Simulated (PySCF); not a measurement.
# Ir₂Cl⁺: structure of the singlet

Program: PySCF 2.14.0. Level of theory: PBE0, basis Cl def2-TZVP, Ir def2-TZVP with ECP60, scalar-relativistic core potentials, no spin–orbit coupling, density fitting. These are calculated values, not measurements.

## Step 1: The system as given

3 atoms, charge 1, spin multiplicity 1.

Bond lengths: Cl1–Ir2 2.166 Å, Cl1–Ir3 2.166 Å. Angles: Ir2–Cl1–Ir3 110.0°.

Coordinates in bohr (charge 1 multiplicity 1):
```
Cl    0.0000    0.0000    0.0000
Ir    3.3526    0.0000    2.3476
Ir   -3.3526    0.0000    2.3476
```

## Step 2: Finding the electronic state

The steps below are one call of a driver around PySCF. For each, scf.py gives the equivalent set-up of the SCF; relaxations use the driver's own optimiser. After this first run the driver tries any further starts and a stability analysis.

Input file scf.py:

```python
from pyscf import gto, scf, dft
mol = gto.M(atom='''
Cl     0.000000     0.000000     0.000000
Ir     1.774100     0.000000     1.242300
Ir    -1.774100     0.000000     1.242300''',
    basis={'Cl': 'def2-TZVP', 'Ir': 'def2-TZVP'},
    ecp={'Ir': 'def2-TZVP'},
    charge=1, spin=0)
mf = dft.RKS(mol, xc='PBE0')
mf.grids.atom_grid = (50, 194)
aux = {'Cl': 'def2-universal-JKFIT', 'Ir': 'def2-universal-JKFIT'}
mf = mf.density_fit(auxbasis=aux)
mf.conv_tol = 1e-08
mf.diis_space = 10
mf.max_cycle = 60
mf.init_guess = 'minao'
mf.verbose = 4
mf.kernel()
```

Launch:

```
$ OMP_NUM_THREADS=2 python axn.py task.json out
```

What wall time should one allow on 2 threads of Arm Neoverse V2, shared host?

About 22 s, with a peak of 0.44 GiB.
